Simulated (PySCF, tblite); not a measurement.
**C₆H₁₃GaN₂: geometry, infrared bands and NMR shifts**

What infrared bands and NMR shifts should C₆H₁₃GaN₂ (`CC#[N+][GaH2-][N]1CCCC1`) show?

The runs use tblite 0.8.0 and PySCF 2.14.0, with density-fitted response routines of our own; the level of theory stands in each step. All values are computed, except where a source is named. Atoms are numbered from 0 throughout.

## Step 1: The starting structure

22 atoms, charge 0, multiplicity 1; geometry from: force field or distance geometry start.

Bonds of the start (Å): C0–C1 1.46, C1–N2 1.16, N2–Ga3 1.87, Ga3–N4 1.94, N4–C5 1.46, C5–C6 1.51, C6–C7 1.51, C7–C8 1.52, C8–N4 1.46, C0–H9 1.12, C0–H10 1.10, C0–H11 1.11, Ga3–H12 1.62, Ga3–H13 1.60, C5–H14 1.11, C5–H15 1.12, C6–H16 1.11, C6–H17 1.12, C7–H18 1.12, C7–H19 1.11, C8–H20 1.11, C8–H21 1.12.

## Step 2: Relaxing the molecule with GFN2-xTB

The job: settings as JSON, then the geometry in Å.

```
{"job": {"kind": "relax", "xc": "GFN2-xTB", "basis": "xTB"}, "charge": 0, "multiplicity": 1}
C      1.580200    -1.551800    -3.379200
C      1.551300    -0.564500    -2.302500
N      1.552100     0.201900    -1.430200
Ga     1.509400     1.457800    -0.049200
N      0.015300     1.074600     1.135100
C      0.076800    -0.260600     1.710200
C     -1.344800    -0.654500     2.051000
C     -2.221900     0.259800     1.222700
C     -1.262400     1.131900     0.435500
H      0.716800    -2.251500    -3.250500
H      2.522100    -2.117200    -3.353300
H      1.476300    -1.027400    -4.349800
H      2.875900     1.352900     0.807600
H      1.357000     2.931000    -0.653300
H      0.496000    -0.986500     0.989400
H      0.714600    -0.244300     2.636300
H     -1.526800    -1.723800     1.814100
H     -1.541700    -0.496600     3.137200
H     -2.877800    -0.328800     0.538200
H     -2.861900     0.882200     1.886300
H     -1.183700     0.748100    -0.599900
H     -1.633200     2.186600     0.399200
```

Run with:

```bash
$ OMP_NUM_THREADS=1 python probes_run.py task.json out
```

This one command runs all jobs of the session in turn.

Output:

```text
step      E/eV     max force
  0    -720.29044    2.657
  1    -720.51365    1.974
  2    -720.63299    2.506
  3    -720.66440    4.011
  4    -720.74520    0.502
  5    -720.77000    0.564
  6    -720.80006    0.622
  7    -720.81051    0.331
  8    -720.81851    0.239
  9    -720.82405    0.257
 10    -720.83029    0.304
 11    -720.83603    0.263
 12    -720.84364    0.309
 13    -720.85525    0.419
 14    -720.87091    0.582
 15    -720.88748    0.588
 16    -720.90150    0.292
 17    -720.91108    0.235
 18    -720.92073    0.389
 19    -720.92833    0.317
 20    -720.93309    0.142
 21    -720.93694    0.139
 22    -720.94201    0.296
 23    -720.94838    0.345
 24    -720.95520    0.215
 25    -720.96226    0.215
 26    -720.97103    0.365
 27    -720.98286    0.599
 28    -720.99647    0.595
 29    -721.00724    0.277
 30    -721.01335    0.169
 31    -721.01820    0.255
 32    -721.02363    0.351
 33    -721.02846    0.244
 34    -721.03193    0.147
 35    -721.03553    0.167
 36    -721.04069    0.240
 37    -721.05211    0.308
 38    -721.06250    0.268
 39    -721.07250    0.250
 40    -721.08036    0.242
 41    -721.08712    0.213
 42    -721.09397    0.196
 43    -721.10049    0.200
 44    -721.10517    0.208
 45    -721.10904    0.210
 46    -721.11273    0.190
 47    -721.11761    0.129
 48    -721.11999    0.131
 49    -721.12261    0.103
 50    -721.12413    0.066
 51    -721.12514    0.056
 52    -721.12578    0.051
 53    -721.12646    0.056
 54    -721.12728    0.066
 55    -721.12820    0.073
 56    -721.12910    0.062
 57    -721.12999    0.063
 58    -721.13095    0.063
 59    -721.13185    0.066
 60    -721.13245    0.049
 61    -721.13281    0.036
 62    -721.13307    0.036
 63    -721.13331    0.039
 64    -721.13355    0.033
 65    -721.13372    0.030
 66    -721.13384    0.023
 67    -721.13395    0.024
 68    -721.13406    0.027
 69    -721.13420    0.024
 70    -721.13434    0.028
 71    -721.13446    0.032
 72    -721.13456    0.033
 73    -721.13467    0.031
 74    -721.13483    0.030
 75    -721.13502    0.034
 76    -721.13524    0.032
 77    -721.13549    0.041
 78    -721.13586    0.050
 79    -721.13648    0.062
 80    -721.13751    0.079
 81    -721.13899    0.110
 82    -721.14078    0.124
 83    -721.14257    0.093
 84    -721.14404    0.069
 85    -721.14521    0.081
 86    -721.14614    0.073
 87    -721.14693    0.056
 88    -721.14767    0.060
 89    -721.14837    0.098
 90    -721.14927    0.108
 91    -721.15019    0.075
 92    -721.15101    0.066
 93    -721.15142    0.079
 94    -721.15208    0.071
 95    -721.15333    0.078
 96    -721.15374    0.041
 97    -721.15410    0.039
 98    -721.15446    0.049
 99    -721.15485    0.051
100    -721.15519    0.041
101    -721.15546    0.032
102    -721.15562    0.025
103    -721.15568    0.018
104    -721.15572    0.011
105    -721.15573    0.010
106    -721.15574    0.015
107    -721.15575    0.007
```

Relaxation path: (not every step is listed)

```csv
step,energy from step 0 (eV),largest force (eV/Å)
0,0.0000,2.6569
1,-0.2232,1.9741
2,-0.3425,2.5059
3,-0.3740,4.0105
4,-0.4548,0.5017
5,-0.4796,0.5636
6,-0.5096,0.6222
7,-0.5201,0.3311
8,-0.5281,0.2390
17,-0.6206,0.2353
26,-0.6806,0.3652
35,-0.7451,0.1668
44,-0.8147,0.2079
53,-0.8360,0.0559
62,-0.8426,0.0362
71,-0.8440,0.0321
80,-0.8471,0.0793
89,-0.8579,0.0982
98,-0.8640,0.0489
102,-0.8652,0.0250
103,-0.8652,0.0183
104,-0.8653,0.0106
105,-0.8653,0.0105
106,-0.8653,0.0151
107,-0.8653,0.0073
```

Distances of close pairs at the start and the end, largest changes first:

```csv
bond,before (Å),after (Å),change (Å)
N2–Ga3,1.867,2.066,+0.199
Ga3–N4,1.945,1.831,-0.113
Ga3–H12,1.616,1.533,-0.083
Ga3–H13,1.600,1.533,-0.066
C0–C1,1.461,1.426,-0.035
C5–H15,1.125,1.094,-0.030
C0–H9,1.119,1.091,-0.028
C7–H18,1.116,1.089,-0.026
```

The next job starts from the end point, and lists it.

## Step 3: Vibrational analysis with GFN2-xTB

The job: settings as JSON, then the geometry in Å.

```
{"job": {"kind": "ir", "xc": "GFN2-xTB", "basis": "xTB"}, "charge": 0, "multiplicity": 1}
C      1.911033    -1.261921    -3.420415
C      1.978720    -0.263412    -2.404905
N      2.045751     0.547397    -1.592428
Ga     1.359464     1.461757     0.128466
N     -0.085816     0.401801     0.504708
C     -0.143128    -0.708098     1.431952
C     -1.338133    -0.395055     2.351384
C     -2.228022     0.535085     1.505834
C     -1.468950     0.670008     0.173153
H      1.055636    -1.912194    -3.234207
H      2.825475    -1.855049    -3.410653
H      1.798962    -0.786496    -4.394889
H      2.604913     1.194064     0.981886
H      1.022066     2.814607    -0.509342
H     -0.333392    -1.653292     0.895665
H      0.803787    -0.802414     1.972221
H     -1.858667    -1.304157     2.650551
H     -0.995246     0.117593     3.249694
H     -3.226813     0.126951     1.355294
H     -2.321746     1.510151     1.983045
H     -1.849932    -0.079142    -0.541509
H     -1.566374     1.661201    -0.280472
```

Output:

```text
mode    cm-1     km/mol
  1      13.4      2.56
  2      26.2      0.12
  3      33.1      4.77
  4      48.9      0.18
  5      58.7      0.18
  6      71.6      1.95
  7     117.7      4.07
  8     151.3      0.22
  9     208.1     15.24
 10     287.5      8.51
 11     357.3      2.17
 12     359.7     20.20
 13     366.8      1.73
 14     428.7    155.42
 15     512.4      0.49
 16     558.8    259.52
 17     637.4      0.00
 18     673.1      5.08
 19     675.1    290.46
 20     828.7      0.42
 21     872.4      1.02
 22     950.5      8.66
 23     976.1     10.91
 24     985.3      0.09
 25     985.9      7.41
 26     988.5     18.43
 27    1003.3     43.32
 28    1017.0     40.22
 29    1092.7      0.61
 30    1094.1      7.69
 31    1149.4     48.24
 32    1173.9      2.61
 33    1178.0      3.91
 34    1216.4      3.02
 35    1242.2     17.86
 36    1289.5      2.38
 37    1292.0      2.12
 38    1306.9      0.45
 39    1312.9     33.75
 40    1357.2     39.58
 41    1396.0     19.44
 42    1397.8     18.27
 43    1470.7      0.44
 44    1479.3      0.63
 45    1483.3      0.96
 46    1500.2      0.04
 47    1769.9     73.41
 48    1807.3    533.83
 49    2337.1    148.23
 50    2801.9     20.03
 51    2806.5    187.89
 52    2925.8     29.09
 53    2927.7     57.56
 54    2982.1      0.33
 55    2997.4     37.74
 56    2999.6    112.27
 57    3005.2      2.11
 58    3005.7     53.51
 59    3013.0      0.08
 60    3014.7      0.99
```

The strongest bands and the atoms that carry them (share of the mass-weighted mode):

```csv
cm⁻¹,km/mol,atoms
429,155.4,"H12 38 %, H13 38 %"
559,259.5,"H12 48 %, H13 48 %"
675,290.5,"H13 47 %, H12 47 %"
1770,73.4,"H13 50 %, H12 50 %"
1807,533.8,"H12 49 %, H13 49 %"
2337,148.2,"C1 61 %, N2 38 %"
2806,187.9,"H20 49 %, H14 43 %"
3000,112.3,"H18 33 %, H16 28 %, H17 15 %, H19 14 %"
```

## Step 4: NMR shieldings: PBE0/pcSseg-1

The job, as its differences from that of step 3:

```diff
@@ -1,2 +1,2 @@
-{"job": {"kind": "ir", "xc": "GFN2-xTB", "basis": "xTB"}, "charge": 0, "multiplicity": 1}
+{"job": {"kind": "nmr", "xc": "PBE0", "basis": "pcSseg-1"}, "charge": 0, "multiplicity": 1}
 C      1.911033    -1.261921    -3.420415
```

Method: GIAO PBE0/pcSseg-1 NMR shielding, non-relativistic, gas phase.

Output:

```text
coarse grid: 80872 points
cycle   1  E = -2269.7548643461  dE =  5.056e-01  |g| = 1.056e+00  |ddm| = 4.293e+00
cycle   2  E = -2269.5232008961  dE =  2.317e-01  |g| = 1.505e+00  |ddm| = 1.678e+00
cycle   3  E = -2269.8609143535  dE = -3.377e-01  |g| = 3.674e-01  |ddm| = 1.275e+00
cycle   4  E = -2269.8865700766  dE = -2.566e-02  |g| = 1.088e-01  |ddm| = 2.693e-01
cycle   5  E = -2269.8882467113  dE = -1.677e-03  |g| = 4.705e-02  |ddm| = 9.161e-02
cycle   6  E = -2269.8887152259  dE = -4.685e-04  |g| = 9.319e-03  |ddm| = 4.175e-02
cycle   7  E = -2269.8887317498  dE = -1.652e-05  |g| = 1.719e-03  |ddm| = 9.929e-03
cycle   8  E = -2269.8887324296  dE = -6.797e-07  |g| = 4.953e-04  |ddm| = 1.908e-03
final grid: 172360 points
cycle   9  E = -2269.8887371191  dE = -8.155e-08  |g| = 6.723e-04  |ddm| = 3.096e-03
cycle  10  E = -2269.8887368970  dE =  2.222e-07  |g| = 1.235e-03  |ddm| = 1.140e-03
cycle  11  E = -2269.8887372072  dE = -3.103e-07  |g| = 2.404e-04  |ddm| = 7.407e-04
cycle  12  E = -2269.8887372192  dE = -1.201e-08  |g| = 1.981e-05  |ddm| = 1.445e-04
cycle  13  E = -2269.8887372193  dE = -7.185e-11  |g| = 9.452e-06  |ddm| = 2.521e-05
converged SCF energy = -2269.8887372193

GIAO shielding tensors (ppm)
atom      isotropic    diamagn.    paramagn.     s11        s22        s33       span
  0 C      185.857     250.235     -64.378    177.344    178.479    201.747     24.404
  1 C       55.959     272.992    -217.033    -47.359    -47.154    262.389    309.748
  2 N        9.828     339.392    -329.564   -150.005   -146.674    326.162    476.167
  3 Ga    1475.079    2641.562   -1166.483   1316.132   1536.830   1572.276    256.144
  4 N      183.455     330.085    -146.630    143.027    169.703    237.634     94.606
  5 C      129.918     244.914    -114.996     96.789    123.263    169.702     72.914
  6 C      158.507     250.789     -92.281    131.632    165.943    177.947     46.315
  7 C      158.460     250.760     -92.300    131.668    165.752    177.959     46.292
  8 C      129.755     244.950    -115.195     96.711    122.971    169.584     72.873
  9 H       29.320      32.247      -2.926     23.936     28.531     35.494     11.558
 10 H       29.442      25.281       4.161     24.539     27.031     36.757     12.218
 11 H       29.441      25.187       4.255     24.539     27.019     36.767     12.228
 12 H       27.755      30.753      -2.998     21.318     23.169     38.777     17.459
 13 H       27.757      30.761      -3.004     21.337     23.177     38.757     17.420
 14 H       28.805      33.258      -4.453     21.864     28.747     35.805     13.941
 15 H       28.048      32.289      -4.240     22.937     28.052     33.157     10.220
 16 H       30.260      30.355      -0.095     25.259     27.694     37.826     12.567
 17 H       30.185      30.477      -0.292     25.191     27.929     37.434     12.244
 18 H       30.258      30.321      -0.062     25.260     27.687     37.828     12.569
 19 H       30.192      30.468      -0.276     25.197     27.942     37.436     12.239
 20 H       28.808      33.234      -4.426     21.882     28.746     35.798     13.916
 21 H       28.045      32.266      -4.221     22.928     28.080     33.126     10.198
```

Run time: 2.7 min. Hardware: 1 thread of Arm Neoverse N1, shared host; peak memory 1.1 GiB.

The references, computed at this level on geometries of the same kind, shield at (ppm): 1H TMS 31.72, 13C TMS 186.9, 15N NH3 267.7. Their shielding less the atom's gives the shift. The references are single molecules in the gas phase, so shifts against H2O, NH3, PH3, H3PO4 or CFCl3 are not on the usual liquid scales and can be off by tens of ppm. Atoms listed in one row are averaged.

```csv
atoms,environment,σ (ppm),δ (ppm)
C1,nitrilium-type carbon,56.0,131.0
"C5, C8",sp3 CH2 bonded to N,129.8,57.1
"C6, C7",sp3 CH2 in a ring,158.5,28.4
C0,methyl carbon α to a nitrile,185.9,1.1
"H12, H13",hydrogen on a Ga bonded to 2 N,27.76,3.96
"H14, H15, H20, H21",hydrogen on an sp3 CH2 bonded to N,28.43,3.29
"H9, H10, H11",hydrogen on a methyl carbon α to a nitrile,29.40,2.32
"H16, H17, H18, H19",hydrogen on an sp3 CH2 in a ring,30.22,1.49
N2,donor nitrogen of a Lewis adduct,9.8,257.9
N4,"nitrogen bonded to 2 C, Ga, in a 5-membered ring",183.5,84.3
Ga3,"Ga bonded to 2 N, 2 H",1475,–
```

Charges from the same density, by scheme (e):

```csv
atoms,Mulliken,IAO,Hirshfeld,ESP fit
C0,-0.19,-0.46,-0.06,-0.55
C1,0.20,0.24,0.17,0.44
N2,-0.45,-0.15,-0.10,-0.33
Ga3,0.70,0.45,0.30,0.48
N4,-0.91,-0.49,-0.23,-0.32
"C5, C8",0.03,-0.14,-0.04,0.06
"C6, C7",-0.23,-0.27,-0.08,-0.03
```

Mayer bond orders: C0–C1 1.06, C1–N2 2.77, N2–Ga3 0.22, Ga3–N4 0.74, N4–C5 0.98, C5–C6 1.03, C6–C7 1.04, C7–C8 1.03, C8–N4 0.98.

Ring of atoms N4, C5, C6, C7, C8: NICS(0) -7.1, NICS(1) -4.4, NICS(1)zz -6.2 ppm (means of both faces).

The fields below are evaluated on a grid from the run's orbitals.

Frontier orbitals at PBE0/pcSseg-1, with the share of their density that lies nearest to each atom:

```csv
orbital,energy (eV),lies on
HOMO,-5.26,"N4 64 %; H14, H20 about 7 % each"
LUMO,-0.55,C1 39 %; N2 32 %; H9 11 %
```

ELF in a plane through or near 6 of the atoms.

Values, 10 rows by 14 columns:
```
0.00 0.00 0.00 0.00 0.00 0.00 0.00 0.00 0.00 0.00 0.00 0.00 0.00 0.00
0.00 0.00 0.00 0.00 0.00 0.00 0.00 0.00 0.00 0.00 0.00 0.00 0.00 0.00
0.00 0.00 0.00 0.12 0.11 0.00 0.00 0.00 0.00 0.00 0.00 0.00 0.00 0.00
0.00 0.00 0.06 0.92 0.99 0.01 0.00 0.01 0.01 0.03 0.02 0.00 0.00 0.00
0.00 0.01 0.51 0.81 0.36 0.04 0.03 0.08 0.03 0.78 0.24 0.01 0.00 0.00
0.00 0.00 0.08 0.60 0.30 0.61 0.27 0.45 0.54 0.42 0.10 0.01 0.00 0.00
0.00 0.00 0.00 0.33 0.75 0.88 0.16 0.39 0.77 0.01 0.01 0.00 0.00 0.00
0.00 0.00 0.00 0.02 0.39 0.11 0.28 0.14 0.06 0.00 0.00 0.00 0.00 0.00
0.00 0.00 0.00 0.00 0.00 0.02 0.17 0.11 0.01 0.00 0.00 0.00 0.00 0.00
0.00 0.00 0.00 0.00 0.00 0.00 0.00 0.00 0.00 0.00 0.00 0.00 0.00 0.00
```
The map spans 14.5 Å across and 10.5 Å up, centred on the molecule. Atoms in the plane (x, y in Å): C0 (-4.0, 0.8), C1 (-3.1, -0.3), N2 (-2.4, -1.2), Ga3 (-0.5, -1.9), N4 (0.5, -0.4), H9 (-3.5, 1.8).

log10 of the density (e/Å³) in the same plane.

Values, 10 rows by 14 columns:
```
-4.0 -4.0 -4.0 -4.0 -4.0 -4.0 -4.0 -4.0 -4.0 -4.0 -4.0 -4.0 -4.0 -4.0
-4.0 -4.0 -4.0 -4.0 -4.0 -4.0 -4.0 -4.0 -4.0 -4.0 -4.0 -4.0 -4.0 -4.0
-4.0 -4.0 -3.2 -2.3 -2.4 -3.7 -4.0 -3.2 -3.2 -3.1 -3.2 -4.0 -4.0 -4.0
-4.0 -3.1 -1.6 -0.4 -0.7 -2.6 -3.0 -1.9 -1.8 -1.5 -1.6 -2.7 -4.0 -4.0
-4.0 -2.6 -0.5  1.8 -0.5 -1.8 -1.9 -1.0 -0.9 -0.1 -0.7 -2.2 -4.0 -4.0
-4.0 -3.0 -1.5 -0.4  1.4 -0.4 -1.0  1.0 -0.1 -0.4 -0.9 -2.2 -4.0 -4.0
-4.0 -4.0 -2.7 -1.3  0.3  0.4  0.0 -0.1 -0.7 -1.8 -1.9 -2.9 -4.0 -4.0
-4.0 -4.0 -4.0 -2.6 -1.4 -1.1  0.3 -0.4 -1.8 -3.1 -3.7 -4.0 -4.0 -4.0
-4.0 -4.0 -4.0 -4.0 -3.3 -2.3 -1.5 -1.7 -2.7 -3.8 -4.0 -4.0 -4.0 -4.0
-4.0 -4.0 -4.0 -4.0 -4.0 -3.3 -2.8 -3.0 -3.6 -4.0 -4.0 -4.0 -4.0 -4.0
```
The map spans 14.5 Å across and 10.5 Å up, centred on the molecule. Atoms in the plane (x, y in Å): C0 (-4.0, 0.8), C1 (-3.1, -0.3), N2 (-2.4, -1.2), Ga3 (-0.5, -1.9), N4 (0.5, -0.4), H9 (-3.5, 1.8).

On the surface of density 0.002 e/bohr³ the electrostatic potential runs from -1.17 to 1.93 V.

## Step 5: What came out

| quantity | value |
| --- | --- |
| strongest single infrared mode (GFN2-xTB) | 1807 cm⁻¹, 534 km/mol |
| zero-point energy (GFN2-xTB) | 108.7 kcal/mol |
| 13C shifts against TMS (PBE0/pcSseg-1, means over atoms taken as alike) | 131.0, 57.1, 28.4, 1.1 ppm |
| 1H shifts against TMS (PBE0/pcSseg-1, means over atoms taken as alike) | 3.96, 3.29, 2.32, 1.49 ppm |
| 15N shifts against NH3 (PBE0/pcSseg-1) | 257.9, 84.3 ppm |
| shieldings of Ga (PBE0/pcSseg-1) | Ga3 1475.1 ppm |
| surface potential, least and greatest | -1.17 V and 1.93 V |

**Reading.** The optimisation took 107 steps and gained 0.865 eV; among the close pairs (by a distance rule), N2–Ga3 changed most, from 1.867 to 2.066 Å. All 60 modes are real, so the xTB geometry is a minimum. The strongest single mode, at 1807 cm⁻¹, moves mainly H12 and H13. GFN2-xTB is a fitted tight-binding method: band positions and strengths are rough. Its intensities can rank the bands wrongly. At PBE0/pcSseg-1: The widest tensor belongs to N2: span 476 ppm, with a paramagnetic part of -330 ppm. At PBE0/pcSseg-1, counted by nearest atom on the grid, the HOMO lies on N4 64 %; H14, H20 about 7 % each, the LUMO on C1 39 %; N2 32 %. Spin-orbit coupling is left out, which matters for shieldings and couplings at and beside the heavy atoms.
